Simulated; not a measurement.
What does this script print? It uses the DFT code, driven from Python.

Contents of `ch7bfgen.xyz`:
```text
12

B     0.34120    1.17940    1.58940
Ge   -0.15920   -0.65160    0.96910
F    -1.36860   -1.34120    2.05520
N    -0.79530   -0.60030   -0.76400
C     0.19300   -0.28980   -1.72560
H     1.07410    1.88560    0.97040
H    -0.20320    1.67690    2.53990
H     1.16670   -1.50080    0.97900
H    -1.56840    0.17970   -0.74220
H     0.98670   -1.05870   -1.65780
H    -0.24050   -0.25590   -2.71370
H     0.65050    0.72140   -1.46570
```

`ip.py`:
```python
"""Vertical ionisation energy and electron affinity of CH7BFGeN."""

import dft as az


def energy(molecule, charge=0, unpaired=0):
    calc = molecule.calculation().basis(gaussian="def2-SVPD").functional("cam_b3lyp")
    if charge:
        calc = calc.charge(charge)
    if unpaired:
        calc = calc.spin("collinear", total=unpaired)
    return calc.run(threads=1, pin="off").report["free_energy_ev"]

geometry = az.Crystal.molecule_from_extxyz("ch7bfgen.xyz")

# total-energy differences at one geometry
parent = energy(geometry, 0, 0)
cation = energy(geometry, 1, 1)
print(f"E(N)   = {parent:.5f} eV")
print(f"E(N-1) = {cation:.5f} eV  (1 unpaired)")
print(f"vertical ionisation energy {cation - parent:.3f} eV")
anion = energy(geometry, -1, 1)
print(f"E(N+1) = {anion:.5f} eV  (1 unpaired)")
print(f"vertical electron affinity {parent - anion:.3f} eV" + ("" if anion < parent else " (unbound in this basis)"))
print(f"fundamental gap IP - EA = {cation + anion - 2 * parent:.3f} eV")
```

```console
$ python ip.py
E(N)   = -62541.58195 eV
E(N-1) = -62532.46670 eV  (1 unpaired)
vertical ionisation energy 9.115 eV
E(N+1) = -62542.58194 eV  (1 unpaired)
vertical electron affinity 1.000 eV
fundamental gap IP - EA = 8.115 eV
```

At this unrelaxed geometry removing an electron costs 9.12 eV and adding one releases 1.00 eV.

Caveats:
- Total energies depend on the basis set; only differences at equal settings carry meaning.
- The geometry is a force-field or estimated start, not a minimum of this method, and the basis set is short of its limit. All parts are taken at fixed geometry, without zero-point energy. At an unrelaxed start these energies can be a whole eV from those at the minimum, and a small affinity can change sign.
- It ran for 60 s on 1 thread of Arm Neoverse V2, on a shared host, peak memory 0.91 GiB.

(Lines on the test bed's own set-up are left out of the output.)
